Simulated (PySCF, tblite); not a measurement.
# GeH10OSi3: geometry, infrared bands and NMR shifts

Aim: predict the infrared bands and NMR shifts of GeH10OSi3 (`O[Si@@H]([SiH3])[GeH2][SiH3]`).

The runs use tblite 0.8.0 and PySCF 2.14.0, with density-fitted response routines of our own; the level of theory stands in each step. All values are computed, except where a source is named. Atoms count from 0, in the outputs and in this text.

## Step 1: The starting structure

15 atoms, charge 0, multiplicity 1; geometry from: force field or distance geometry start.

Bonds of the start (Å): O0–Si1 1.73, Si1–Si2 2.21, Si1–Ge3 2.30, Ge3–Si4 2.29, O0–H5 1.01, Si1–H6 1.47, Si2–H7 1.47, Si2–H8 1.48, Si2–H9 1.48, Ge3–H10 1.55, Ge3–H11 1.57, Si4–H12 1.48, Si4–H13 1.49, Si4–H14 1.47.

## Step 2: Relaxing the molecule with GFN2-xTB

Job settings and geometry (Å):

```
{"job": {"kind": "relax", "xc": "GFN2-xTB", "basis": "xTB"}, "charge": 0, "multiplicity": 1}
O     -1.518100    -1.743500     1.191800
Si    -0.997300    -1.034800    -0.299600
Si    -1.869000     0.980800    -0.499400
Ge     1.300900    -1.047400    -0.363100
Si     2.245800     1.038300    -0.322600
H     -2.483500    -1.510000     1.384700
H     -1.460700    -1.868500    -1.424300
H     -0.960800     2.050300    -0.059500
H     -3.067300     1.022600     0.372900
H     -2.385400     1.239400    -1.867000
H      1.828000    -1.815300    -1.599200
H      1.834000    -1.827200     0.894900
H      3.131300     1.146900     0.859500
H      3.136900     1.242700    -1.501500
H      1.260800     2.133700    -0.295100
```

The run is started by

```bash
OMP_NUM_THREADS=1 python probes_run.py task.json out
```

One launch serves the whole session: the jobs run in the order shown.

The program printed:

```text
step      E/eV     max force
  0    -443.47740    2.840
  1    -443.73458    1.150
  2    -443.79597    0.501
  3    -443.81134    0.481
  4    -443.88165    0.727
  5    -443.90455    0.606
  6    -443.93687    0.295
  7    -443.94290    0.234
  8    -443.95330    0.254
  9    -443.95793    0.191
 10    -443.96230    0.160
 11    -443.96578    0.200
 12    -443.97012    0.227
 13    -443.97515    0.270
 14    -443.98008    0.205
 15    -443.98395    0.156
 16    -443.98732    0.181
 17    -443.99038    0.134
 18    -443.99331    0.138
 19    -443.99639    0.150
 20    -443.99969    0.169
 21    -444.00347    0.189
 22    -444.00735    0.200
 23    -444.01010    0.133
 24    -444.01167    0.107
 25    -444.01281    0.092
 26    -444.01374    0.087
 27    -444.01460    0.121
 28    -444.01561    0.105
 29    -444.01713    0.117
 30    -444.01859    0.114
 31    -444.01966    0.086
 32    -444.02029    0.052
 33    -444.02073    0.047
 34    -444.02129    0.077
 35    -444.02213    0.088
 36    -444.02306    0.089
 37    -444.02366    0.088
 38    -444.02400    0.067
 39    -444.02427    0.054
 40    -444.02452    0.048
 41    -444.02479    0.057
 42    -444.02508    0.060
 43    -444.02541    0.048
 44    -444.02581    0.056
 45    -444.02621    0.053
 46    -444.02647    0.032
 47    -444.02660    0.033
 48    -444.02671    0.031
 49    -444.02691    0.041
 50    -444.02720    0.056
 51    -444.02749    0.051
 52    -444.02768    0.028
 53    -444.02779    0.024
 54    -444.02791    0.039
 55    -444.02811    0.061
 56    -444.02838    0.066
 57    -444.02861    0.047
 58    -444.02874    0.023
 59    -444.02884    0.025
 60    -444.02897    0.044
 61    -444.02917    0.065
 62    -444.02944    0.071
 63    -444.02967    0.050
 64    -444.02979    0.022
 65    -444.02986    0.033
 66    -444.02997    0.041
 67    -444.03014    0.043
 68    -444.03033    0.040
 69    -444.03045    0.023
 70    -444.03050    0.014
 71    -444.03053    0.013
 72    -444.03056    0.016
 73    -444.03063    0.027
 74    -444.03074    0.036
 75    -444.03086    0.034
 76    -444.03094    0.017
 77    -444.03098    0.015
 78    -444.03101    0.016
 79    -444.03106    0.022
 80    -444.03117    0.034
 81    -444.03133    0.038
 82    -444.03149    0.029
 83    -444.03158    0.020
 84    -444.03164    0.021
 85    -444.03172    0.028
 86    -444.03187    0.047
 87    -444.03216    0.069
 88    -444.03259    0.076
 89    -444.03304    0.057
 90    -444.03335    0.033
 91    -444.03356    0.029
 92    -444.03377    0.039
 93    -444.03406    0.044
 94    -444.03444    0.049
 95    -444.03465    0.053
 96    -444.03511    0.050
 97    -444.03554    0.048
 98    -444.03637    0.054
 99    -444.03678    0.049
100    -444.03706    0.045
101    -444.03734    0.047
102    -444.03776    0.058
103    -444.03850    0.080
104    -444.03965    0.147
105    -444.04132    0.139
106    -444.04288    0.204
107    -444.04611    0.096
108    -444.04787    0.106
109    -444.05043    0.104
110    -444.05110    0.118
111    -444.05315    0.095
112    -444.05415    0.111
113    -444.05524    0.096
114    -444.05643    0.078
115    -444.05762    0.111
116    -444.05827    0.093
117    -444.05975    0.133
118    -444.06094    0.071
119    -444.06208    0.077
120    -444.06288    0.092
121    -444.06396    0.089
122    -444.06512    0.106
123    -444.06600    0.076
124    -444.06697    0.085
125    -444.06791    0.089
126    -444.06898    0.123
127    -444.07035    0.121
128    -444.07136    0.111
129    -444.07223    0.083
130    -444.07303    0.079
131    -444.07377    0.091
132    -444.07467    0.079
133    -444.07543    0.077
134    -444.07614    0.061
135    -444.07654    0.048
136    -444.07685    0.048
137    -444.07712    0.040
138    -444.07734    0.044
139    -444.07759    0.060
140    -444.07786    0.051
141    -444.07837    0.041
142    -444.07881    0.044
143    -444.07947    0.051
144    -444.07983    0.042
145    -444.07998    0.037
146    -444.08012    0.020
147    -444.08021    0.023
148    -444.08034    0.027
149    -444.08044    0.034
150    -444.08060    0.037
151    -444.08077    0.036
152    -444.08098    0.044
153    -444.08123    0.045
154    -444.08155    0.043
155    -444.08193    0.038
156    -444.08222    0.042
157    -444.08248    0.048
158    -444.08274    0.048
159    -444.08310    0.037
160    -444.08345    0.040
161    -444.08388    0.048
162    -444.08443    0.071
163    -444.08454    0.062
164    -444.08524    0.062
165    -444.08565    0.054
166    -444.08654    0.079
167    -444.08734    0.060
168    -444.08805    0.053
169    -444.08861    0.056
170    -444.08915    0.063
171    -444.08975    0.048
172    -444.09009    0.063
173    -444.09046    0.066
174    -444.09078    0.049
175    -444.09101    0.026
176    -444.09119    0.033
177    -444.09128    0.023
178    -444.09136    0.028
179    -444.09145    0.023
180    -444.09152    0.021
181    -444.09155    0.014
182    -444.09159    0.013
183    -444.09162    0.013
184    -444.09164    0.014
185    -444.09166    0.009
```

Relaxation path: (not every step is listed)

```
step  energy from step 0 (eV)  largest force (eV/Å)
   0                   0.0000                2.8398
   1                  -0.2572                1.1505
   2                  -0.3186                0.5007
   3                  -0.3339                0.4810
   4                  -0.4042                0.7266
   5                  -0.4271                0.6059
   6                  -0.4595                0.2946
   7                  -0.4655                0.2344
   8                  -0.4759                0.2542
  25                  -0.5354                0.0916
  42                  -0.5477                0.0601
  59                  -0.5514                0.0252
  76                  -0.5535                0.0168
  93                  -0.5567                0.0437
 110                  -0.5737                0.1185
 127                  -0.5930                0.1214
 144                  -0.6024                0.0417
 161                  -0.6065                0.0481
 178                  -0.6140                0.0276
 180                  -0.6141                0.0207
 181                  -0.6141                0.0139
 182                  -0.6142                0.0130
 183                  -0.6142                0.0133
 184                  -0.6142                0.0136
 185                  -0.6143                0.0087
```

Close pairs (by a distance rule), those that changed most:

```
   bond  before (Å)  after (Å)  change (Å)
Si1–Si2       2.205      2.320      +0.115
 O0–Si1       1.731      1.641      -0.090
  O0–H5       1.012      0.953      -0.059
Ge3–Si4       2.290      2.344      +0.053
Ge3–H11       1.573      1.522      -0.052
Si1–Ge3       2.299      2.345      +0.046
Si4–H13       1.492      1.466      -0.026
Ge3–H10       1.548      1.523      -0.025
```

The next job starts from the end point, and lists it.

## Step 3: Vibrational analysis with GFN2-xTB

Job settings and geometry (Å):

```
{"job": {"kind": "ir", "xc": "GFN2-xTB", "basis": "xTB"}, "charge": 0, "multiplicity": 1}
O     -0.640386    -0.053050     1.550834
Si    -0.984311    -0.688581     0.077594
Si    -2.805212     0.360990    -0.905006
Ge     1.104080    -0.387688    -0.946011
Si     2.997048     0.436761     0.162692
H     -1.277727    -0.033377     2.259192
H     -1.266653    -2.124128     0.283737
H     -3.301800     1.495398    -0.111704
H     -3.955766    -0.534717    -1.068734
H     -2.486250     0.888047    -2.234733
H      0.882472     0.458308    -2.192596
H      1.471143    -1.684418    -1.652331
H      3.048207    -0.061737     1.538643
H      4.239851     0.035099    -0.502252
H      2.970892     1.901083     0.213108
```

The program printed:

```text
mode    cm-1     km/mol
  1      14.2      0.05
  2      17.4      0.05
  3      26.1      0.04
  4      50.5      0.15
  5      90.2      1.49
  6     168.4      4.06
  7     171.0     11.26
  8     252.8     11.74
  9     312.8      4.12
 10     330.2     97.87
 11     376.1      3.63
 12     429.5     37.19
 13     435.9     38.50
 14     444.4     15.54
 15     456.8      9.49
 16     475.9      2.11
 17     578.6    865.45
 18     620.7    245.27
 19     669.7    100.88
 20     681.8    151.28
 21     779.2    855.02
 22     786.3    101.75
 23     792.6     85.11
 24     799.3    166.74
 25     805.9     92.99
 26     813.8    119.57
 27     817.5    178.03
 28     848.4    160.33
 29     911.5    236.90
 30    1808.6    408.59
 31    1875.7    570.80
 32    2097.8    324.09
 33    2191.8    304.91
 34    2219.7    288.57
 35    2229.1    276.11
 36    2232.9    391.79
 37    2234.7    199.84
 38    2243.9    396.61
 39    3657.8      2.48
```

Which atoms move in the most intense modes:

```
cm⁻¹  km/mol                                 atoms
 579   865.5                     H6 50 %, H10 32 %
 779   855.0  H7 18 %, H9 17 %, H14 12 %, H13 12 %
1809   408.6                    H10 53 %, H11 46 %
1876   570.8                    H11 53 %, H10 45 %
2098   324.1                               H6 96 %
2192   304.9                               H7 96 %
2233   391.8                              H14 86 %
2244   396.6                              H12 93 %
```

## Step 4: Shielding tensors: PBE0/pcSseg-1

The job, as its differences from that of step 3:

```diff
@@ -1,2 +1,2 @@
-{"job": {"kind": "ir", "xc": "GFN2-xTB", "basis": "xTB"}, "charge": 0, "multiplicity": 1}
+{"job": {"kind": "nmr", "xc": "PBE0", "basis": "pcSseg-1"}, "charge": 0, "multiplicity": 1}
 O     -0.640386    -0.053050     1.550834
```

Level: GIAO PBE0/pcSseg-1 NMR shielding, non-relativistic, gas phase.

The program printed:

```text
coarse grid: 56552 points
cycle   1  E = -3025.6430813802  dE = -5.595e-01  |g| = 1.081e+00  |ddm| = 3.561e+00
cycle   2  E = -3025.4602399737  dE =  1.828e-01  |g| = 1.413e+00  |ddm| = 2.023e+00
cycle   3  E = -3025.7567761171  dE = -2.965e-01  |g| = 2.341e-01  |ddm| = 1.642e+00
cycle   4  E = -3025.7661136946  dE = -9.338e-03  |g| = 6.422e-02  |ddm| = 2.341e-01
cycle   5  E = -3025.7664786610  dE = -3.650e-04  |g| = 1.089e-02  |ddm| = 4.972e-02
cycle   6  E = -3025.7664988735  dE = -2.021e-05  |g| = 1.831e-03  |ddm| = 1.489e-02
cycle   7  E = -3025.7665000160  dE = -1.142e-06  |g| = 3.661e-04  |ddm| = 3.844e-03
final grid: 113744 points
cycle   8  E = -3025.7664838817  dE = -4.963e-08  |g| = 3.435e-04  |ddm| = 1.832e-03
cycle   9  E = -3025.7664838808  dE =  8.608e-10  |g| = 4.112e-04  |ddm| = 9.531e-04
cycle  10  E = -3025.7664839161  dE = -3.529e-08  |g| = 5.533e-05  |ddm| = 4.378e-04
cycle  11  E = -3025.7664839167  dE = -5.839e-10  |g| = 1.107e-05  |ddm| = 6.331e-05
converged SCF energy = -3025.7664839167

GIAO shielding tensors (ppm)
atom      isotropic    diamagn.    paramagn.     s11        s22        s33       span
  0 O      333.005     390.029     -57.024    265.447    340.000    393.569    128.122
  1 Si     347.944     879.063    -531.119    265.475    327.734    450.623    185.148
  2 Si     461.431     880.191    -418.760    444.374    454.356    485.563     41.189
  3 Ge    1735.810    2761.103   -1025.293   1653.504   1751.325   1802.601    149.098
  4 Si     457.292     879.696    -422.404    441.049    457.326    473.501     32.452
  5 H       31.729      31.427       0.302     22.409     26.214     46.565     24.156
  6 H       25.451      28.629      -3.178     23.013     23.654     29.687      6.674
  7 H       28.066      29.166      -1.100     24.981     26.048     33.169      8.188
  8 H       28.185      28.652      -0.466     24.807     25.744     34.005      9.197
  9 H       28.271      29.397      -1.126     24.349     27.464     33.001      8.652
 10 H       28.532      31.405      -2.873     21.555     23.896     40.144     18.589
 11 H       28.470      30.762      -2.293     21.647     23.146     40.617     18.970
 12 H       27.924      28.191      -0.267     23.647     26.371     33.754     10.107
 13 H       27.993      27.973       0.020     24.010     25.465     34.505     10.495
 14 H       27.982      28.337      -0.355     23.985     25.869     34.092     10.107
```

Run time: 64 s. Hardware: 1 thread of Arm Neoverse N1, shared host; peak memory 0.85 GiB.

Shifts follow as δ = σ(reference) − σ, with reference shieldings (ppm) from runs at the same level and on the same kind of geometry: 1H TMS 31.72, 29Si TMS 349.2, 17O H2O 336.1, 73Ge GeMe4 1331. The references are single molecules in the gas phase, so shifts against H2O, NH3, PH3, H3PO4 or CFCl3 are not on the usual liquid scales and can be off by tens of ppm. Atoms listed in one row are averaged.

```
        atoms                                environment  σ (ppm)  δ (ppm)
           H6  hydrogen on a silicon bonded to Ge, O, Si    25.45     6.27
H12, H13, H14         hydrogen on a silicon bonded to Ge    27.97     3.75
   H7, H8, H9         hydrogen on a silicon bonded to Si    28.17     3.54
          H11     hydrogen on a germanium bonded to 2 Si    28.47     3.25
          H10     hydrogen on a germanium bonded to 2 Si    28.53     3.19
           H5         hydrogen on an oxygen bonded to Si    31.73    -0.01
           O0                     oxygen bonded to Si, H    333.0      3.1
          Si1             silicon bonded to Ge, O, Si, H    347.9      1.2
          Si4                  silicon bonded to Ge, 3 H    457.3   -108.1
          Si2                  silicon bonded to Si, 3 H    461.4   -112.3
          Ge3              germanium bonded to 2 Si, 2 H     1736     -405
```

Charges from the same density, by scheme (e):

```
atoms  Mulliken    IAO  Hirshfeld  ESP fit
   O0     -0.56  -0.80      -0.31    -0.71
  Si1      0.64   0.64       0.26     0.48
  Si2      0.13   0.25       0.20     0.14
  Ge3     -0.50   0.03       0.13     0.10
  Si4      0.42   0.34       0.23     0.27
```

Mayer bond orders: O0–Si1 1.00, Si1–Si2 0.87, Si1–Ge3 0.84, Ge3–Si4 0.88.

The fields below are evaluated on a grid from the run's orbitals.

Frontier orbitals at PBE0/pcSseg-1, with the share of their density that lies nearest to each atom:

```
orbital  energy (eV)                       lies on
   HOMO        -7.80  Si1 24 %; Si2 18 %; Ge3 17 %
   LUMO        -1.21   Si1 25 %; Ge3 11 %; H6 10 %
```

ELF in a plane through or near 6 of the atoms.

Ten even steps from '0' (0.00) to '9' (1.00):
```
0000000000000000000000000000
0000000000000000000000000000
0000000000000000000000000000
0000000000000003620000000000
0000002420001138980000000000
0000059997005778970000000000
0000179998006845620000000000
0000169998001678520100000000
0000027645320033256422110000
0002782543865651497127871000
0018997226722685891619994000
0029999758322254561318993000
0007999533324620038744540000
0000572001599960039961000000
0000000000599970029961000000
0000000000389940004520000000
0000000000012100000000000000
0000000000000000000000000000
0000000000000000000000000000
0000000000000000000000000000
```
The map spans 13.6 Å across and 10.4 Å up, centred on the molecule. Atoms in the plane (x, y in Å): O0 (0.5, 1.8), Si4 (-3.0, 0.1), H5 (1.0, 2.6), H10 (-0.7, -2.0), H12 (-3.2, 1.5), H13 (-4.2, -0.7).

On the surface of density 0.002 e/bohr³ the electrostatic potential runs from -1.06 V near O0 to 2.17 V near H5.

## Step 5: Summary of results

| quantity | value |
| --- | --- |
| strongest single infrared mode (GFN2-xTB) | 579 cm⁻¹, 865 km/mol |
| zero-point energy (GFN2-xTB) | 52.5 kcal/mol |
| 1H shifts against TMS (PBE0/pcSseg-1, means over atoms taken as alike) | 6.27, 3.75, 3.54, 3.25, 3.19, -0.01 ppm |
| 17O shifts against H2O (PBE0/pcSseg-1) | 3.1 ppm |
| 29Si shifts against TMS (PBE0/pcSseg-1) | 1.2, -108.1, -112.3 ppm |
| 73Ge shifts against GeMe4 (PBE0/pcSseg-1) | -405 ppm |
| surface potential, least and greatest | -1.06 V and 2.17 V |

Relaxing lowered the energy by 0.614 eV in 185 steps; the close pair that moved most is Si1–Si2, from 2.205 to 2.320 Å. No mode is imaginary among the 39: a minimum at this level. The strongest single mode, at 579 cm⁻¹, moves mainly H6 and H10. GFN2-xTB is a fitted tight-binding method: band positions and strengths are rough. Its intensities can rank the bands wrongly. At PBE0/pcSseg-1: The largest span, 185 ppm, is at Si1, where the paramagnetic term is -531 ppm. At PBE0/pcSseg-1, counted by nearest atom on the grid, the HOMO lies on Si1 24 %; Si2 18 %, the LUMO on Si1 25 %; Ge3 11 %. Spin-orbit coupling is left out, which matters for shieldings and couplings at and beside the heavy atoms.
